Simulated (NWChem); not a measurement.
**the pair NaCl···F2, step by step**

We compute the energy (singlet NaClF2, MP2/3-21G), then the energy (singlet NaCl, MP2/3-21G), then the energy (singlet F2, MP2/3-21G), then a single-point energy (singlet NaCl, MP2/3-21G), then the energy (singlet F2, MP2/3-21G) of ClF2Na and its partners. 

Program for the calculation: NWChem 7.3.0.

## 1. The structure to begin with

The species is NaClF2 (4 atoms), meant as a singlet with charge 0. The two molecules were placed rigidly side by side, at 1.3 times their contact distance; the pair isn't optimised.

Bond lengths: Na1–Cl2 2.358 Å.

## 2. The energy at MP2/3-21G (run 1)

Contents of test.nw:

```
start test
memory total 2200 mb
charge 0
geometry noautosym nocenter noautoz
  Na   -1.004350    0.334150   -0.519000
  Cl    1.004350   -0.334150    0.519000
  F     4.398640   -2.615980   -0.410710
  F     4.785120   -3.078130   -1.647390
end
basis spherical bse
  * library 3-21G
end
scf
  thresh 1e-08
  maxiter 80
  print low
end
mp2
  freeze core 8
  tight
end
task mp2 energy
```

Run with:

```sh
$ nwchem test.nw > test.out
```

What it wrote:

```text
[...]
  functions       =    44
[...]
  wavefunction    = RHF
[...]
         Total SCF energy =   -815.886643256642
      One-electron energy =  -1387.350575466432
      Two-electron energy =    447.110790049239
 Nuclear repulsion energy =    124.353142160551
        Time for solution =      0.5s
[...]
          Total MP2 energy          -816.182786054909
[...]
```

Run time: 1.2 s. Hardware: 1 thread of Intel Xeon Platinum 8488C (Sapphire Rapids), shared host; peak memory 0.11 GiB.

## 3. NaCl: a single-point energy at MP2/3-21G (run 2)

Contents of clna.nw:

```
start clna
title "ClNa"
memory 2200 mb

geometry units bohr noautosym nocenter noautoz
   Na -1.89794643  0.63145198 -0.98076786
   Cl  1.89794643 -0.63145198  0.98076786
end

basis spherical bse
   * library 3-21G
end

scf
   thresh 1e-08
   maxiter 80
   noprint "final vectors analysis"
end

mp2
   freeze core 6
   tight
end

task mp2
```

Run with:

```sh
$ nwchem clna.nw > clna.out
```

What it wrote:

```text
[...]
  functions       =    26
[...]
  wavefunction    = RHF
[...]
         Total SCF energy =   -618.242663587752
      One-electron energy =   -945.568062917524
      Two-electron energy =    285.354664980180
 Nuclear repulsion energy =     41.970734349592
        Time for solution =      0.2s
[...]
          Total MP2 energy          -618.290651473164
[...]
```

It took 0.87 s on 1 thread of Intel Xeon Platinum 8488C (Sapphire Rapids), shared host; peak memory 0.099 GiB.

## 4. F2: the energy at MP2/3-21G (run 3)

Contents of struct.nw:

```
START struct
TITLE "F2 energy"
memory 2200 mb

GEOMETRY noautosym nocenter noautoz
 F      4.398640    -2.615980    -0.410710
 F      4.785120    -3.078130    -1.647390
END

BASIS spherical bse
 * library 3-21G
END

SCF
 thresh 1e-08
 maxiter 80
 print low
END

MP2
 freeze core 2
 tight
END

TASK mp2 energy
```

Run with:

```sh
$ nwchem struct.nw > struct.out
```

What it wrote:

```text
[...]
  functions       =    18
[...]
  wavefunction    = RHF
[...]
         Total SCF energy =   -197.643428444138
      One-electron energy =   -338.844575125980
      Two-electron energy =    110.041816805470
 Nuclear repulsion energy =     31.159329876372
        Time for solution =      0.0s
[...]
          Total MP2 energy          -197.891360204007
[...]
```

It took 0.65 s on 1 thread of Intel Xeon Platinum 8488C (Sapphire Rapids), shared host; peak memory 0.098 GiB.

## 5. NaCl among ghost functions: the energy at MP2/3-21G (with ghost functions) (run 4)

Contents of clna.nw:

```
start clna
title "ClNa"
memory total 2200 mb

geometry units angstroms noautosym nocenter noautoz
  Na      -1.004350       0.334150      -0.519000
  Cl       1.004350      -0.334150       0.519000
  bqF      4.398640    -2.615980    -0.410710
  bqF      4.785120    -3.078130    -1.647390
end

basis spherical bse
  Na library 3-21G
  Cl library 3-21G
  bqF library F 3-21G
end

scf
  thresh 1e-08
  maxiter 80
  print low
end

mp2
  freeze core 6
  tight
end

task mp2 energy
```

Run with:

```sh
$ nwchem clna.nw > clna.out
```

What it wrote:

```text
[...]
  functions       =    44
[...]
  wavefunction    = RHF
[...]
         Total SCF energy =   -618.242675843335
      One-electron energy =   -945.567844291742
      Two-electron energy =    285.354431143019
 Nuclear repulsion energy =     41.970737305388
        Time for solution =      0.4s
[...]
          Total MP2 energy          -618.290664711900
[...]
```

It took 1.2 s on 1 thread of Intel Xeon Platinum 8488C (Sapphire Rapids), shared host; peak memory 0.11 GiB.

## 6. F2 among ghost functions: the energy at MP2/3-21G (with ghost functions) (run 5)

Contents of sp.nw:

```
start sp
title "F2 mp2"
memory stack 880 mb heap 220 mb global 1100 mb

geometry units au noautosym nocenter noautoz
 F    8.31222492  -4.94348575  -0.77612942
 F    9.04256627  -5.81682268  -3.11311592
 bqNa    -1.897946     0.631452    -0.980768
 bqCl     1.897946    -0.631452     0.980768
end

basis spherical bse
 F library 3-21G
 bqNa library Na 3-21G
 bqCl library Cl 3-21G
end

scf
 nopen 0
 rhf
 thresh 1e-08
 maxiter 80
 noprint "final vectors analysis"
end

mp2
 freeze core 2
 tight
end

task mp2
```

Run with:

```sh
$ nwchem sp.nw > sp.out
```

What it wrote:

```text
[...]
  functions       =    44
[...]
  wavefunction    = RHF
[...]
         Total SCF energy =   -197.643868727309
      One-electron energy =   -338.835621985896
      Two-electron energy =    110.032425581625
 Nuclear repulsion energy =     31.159327676962
        Time for solution =      0.4s
[...]
          Total MP2 energy          -197.891993277067
[...]
```

Run time: 1.1 s. Hardware: 1 thread of Intel Xeon Platinum 8488C (Sapphire Rapids), shared host; peak memory 0.11 GiB.

## 7. Summary of results

| quantity | value |
| --- | --- |
| run 1, MP2/3-21G: total energy | -816.18279 Eh |
| run 1, MP2/3-21G: correlation energy (8 core orbitals frozen) | -296.1 mEh |
| NaCl: total energy | -618.29065 Eh |
| NaCl: correlation energy (6 core orbitals frozen) | -48.0 mEh |
| F2: total energy | -197.89136 Eh |
| F2: correlation energy (2 core orbitals frozen) | -247.9 mEh |
| NaCl among ghost functions: total energy | -618.29066 Eh |
| NaCl among ghost functions: correlation energy (6 core orbitals frozen) | -48.0 mEh |
| F2 among ghost functions: total energy | -197.89199 Eh |
| F2 among ghost functions: correlation energy (2 core orbitals frozen) | -248.1 mEh |
| interaction energy of the rigid parts NaCl and F2 (parts in their own basis; closest atoms 4.19 Å apart) | -0.021 eV |
| interaction energy of the rigid parts NaCl and F2 (parts in the whole basis, counterpoise; closest atoms 4.19 Å apart) | -0.003 eV |

**Reading.** The interaction energy of the rigid parts NaCl and F2 (parts in their own basis; closest atoms 4.19 Å apart) is −0.02 eV (−2.0 kJ/mol): the parts attract. Without counterpoise this holds the superposition error of the basis. The interaction energy of the rigid parts NaCl and F2 (parts in the whole basis, counterpoise; closest atoms 4.19 Å apart) is −0.00 eV (−0.1 kcal/mol). The basis-set superposition error is 1.7 kJ/mol.
